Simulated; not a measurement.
# SrPrI: one candidate of a structure search, part 2 of 2

Aim: relax a trial structure of SrPrI and see where it ends.

DFT PBE, scalar-relativistic, plane waves, PAW; 4f electrons in the core of a trivalent norm-conserving potential. The steps go on from the part before.

## Step 4: Relaxation on the finer mesh

The end of the coarse run is made exact in the group found at a tolerance of 0.06 Å and reduced to its primitive cell.

File input.yaml:

```yaml
crystal:
  lattice:
    - [4.4987204508, 0.0, 0.0]
    - [0.0, 4.4987204508, 0.0]
    - [0.0, 0.0, 7.6991217517]
  atoms:
    - { symbol: Sr, position: [0.5, 0.5, 0.0] }
    - { symbol: Pr, position: [0.5, 0.5, 0.5] }
    - { symbol: I, position: [0.0, 0.0, 0.0] }
basis:
  ecutwfc: 660
kpoints:
  mp_grid: { grid: [10, 10, 6] }
hamiltonian:
  xc: pbe
  pseudopotentials:
    kind: paw
    paw: { Pr: "pseudopotentials/pbe/nc/lanthanide_3plus/Pr.nc.paw" }
scf:
  occupations: { method: gaussian, width: 0.1 }
output:
  forces: true
  stress: true
  eigenvalues: true
relax:
  adjacent_minimum: "off"
  f_tol: 0.01
  max_steps: 80
  cell: { stress_tol: 0.05 }
```

On the command line:

```bash
dft run input.yaml --threads 1 --pin off --max-ram 2560MiB --backend cpu --events-out ev --progress --plain --runs-dir out
```

The log of the run (excerpt; [...] marks lines left out):

```text
Warning: RAYON_NUM_THREADS=1 ignored (pool sized by the plan → 1); use --threads N
Pr: read from a norm-conserving record beside PAW files; such a site has no one-centre terms, and under a hybrid no exact exchange with its core (scaled_semilocal), whatever hamiltonian.pseudopotentials.frozen_core_exchange says
[...]
Pseudopotentials: kind: paw
Pseudopotential: Sr, paw, valence charge 10, recommended cutoff 420 eV (normal), Sr.paw
Pseudopotential: Pr, nc, valence charge 11, recommended cutoff 653.07327 eV (normal), <dir>
Pseudopotential: I, paw, valence charge 17, recommended cutoff 420 eV (normal), I.paw
Functional definition: PBE
[...]
Crystal: 3 atoms, lattice volume = 155.819 Å³
Basis set: ecut = 660 eV, 6005 PW (Γ), exchange–correlation on 80×80×144 points (8 copies of the dense FFT grid, shifted against one another)
[...]
  atom   1  Sr     0.00000000     0.00000000    -0.00000000
  atom   2  Pr    -0.00000000    -0.00000000     0.00000000
  atom   3  I      0.00000000     0.00000000     0.00000000
[...]
--- Stress (GPa, compression-positive) ---
       -0.002231       0.000000      -0.000000
        0.000000      -0.002231       0.000000
       -0.000000       0.000000       0.015696
  P = ⅓ Tr σ = 0.0037 GPa (0.037 kbar)
--- Band table (eV; the first three rows and the last of 84) ---
[... band rows left out ...]
[...]
--- Relaxed structure (3 steps of the walk, 3 accepted, 1 SCFs on fresh bases) ---
  F+E_penalty+E_count = -12059.49491117 eV   max|allowed force component| = 2.136e-28 eV/Å   (the final SCF, on the basis selected at the relaxed cell)
  cell:  # Å, volume = 156.8874 Å³
    - [4.510826275124209, 1.6101132557862922e-34, 0.0]
    - [1.6101132557862922e-34, 4.510826275124209, 0.0]
    - [0.0, 0.0, 7.710379333651945]
  atoms:
    - { symbol: Sr, position: [0.5, 0.5, 0.0] }
    - { symbol: Pr, position: [0.5, 0.5, 0.5000000000000001] }
    - { symbol: I, position: [3.7085811110009992e-34, 2.8540410774575556e-35, 0.0] }
```

It took 5.4 min on 1 thread of Intel Xeon at 2.50GHz (Skylake/Cascade Lake), shared host; peak memory 0.8 GiB.

The steps of the relaxation:

| step | energy from step 1 (eV/cell) | largest force component (eV/Å) | pressure (GPa) | volume (Å³) |
| --- | --- | --- | --- | --- |
| 1 | 0.0000 | 0.0000 | 0.11 | 155.82 |
| 2 | -0.0003 | 0.0000 | 0.05 | 156.39 |
| 3 | -0.0004 | 0.0000 | 0.00 | 156.89 |
| 4 | -0.0004 | 0.0000 | 0.00 | 156.89 |

Step 1 is the start. Step 4 repeats the geometry before it on a plane-wave basis chosen anew for that cell, so its energy need not be comparable with the rows above.

|  | before | after | change |
| --- | --- | --- | --- |
| a (Å) | 4.499 | 4.511 | +0.3 % |
| b (Å) | 4.499 | 4.511 | +0.3 % |
| c (Å) | 7.699 | 7.710 | +0.1 % |
| volume (Å³/atom) | 51.94 | 52.30 | +0.7 % |
| shortest distance (Å) | 3.181 | 3.190 | +0.3 % |
| space group (0.01 Å) | P4/mmm | P4/mmm | same |

The run keeps the 16 symmetry operations of the start, so it could not have lowered the symmetry.

## Step 5: Outcome

The summary covers parts 1 to 2. Changes of volume or cell count from the first structure of part 1.

```
                              quantity                                                                      value
symmetry at the end (tolerance 0.05 Å)                                               space group P4/mmm (No. 123)
                     conventional cell  a = 4.511 Å, b = 4.511 Å, c = 7.710 Å, α = 90.00°, β = 90.00°, γ = 90.00°
                                volume                                                              52.30 Å³/atom
              energy over the elements                                                              +0.07 eV/atom
                       gap on the mesh                                                               none (metal)
```

**Reading.** The space group P4/mmm (No. 123) is kept, and the volume per atom grows by 28.9 % from the first guess. The formation energy is positive, so the separate elements lie lower. No finished test with a distortion of lower symmetry is shown, so the end may be a saddle point. The runs treat I, Pr without spin-orbit coupling. The lanthanide's 4f electrons sit in the core of its potential, so it is trivalent by construction and shows no f bands or moments.

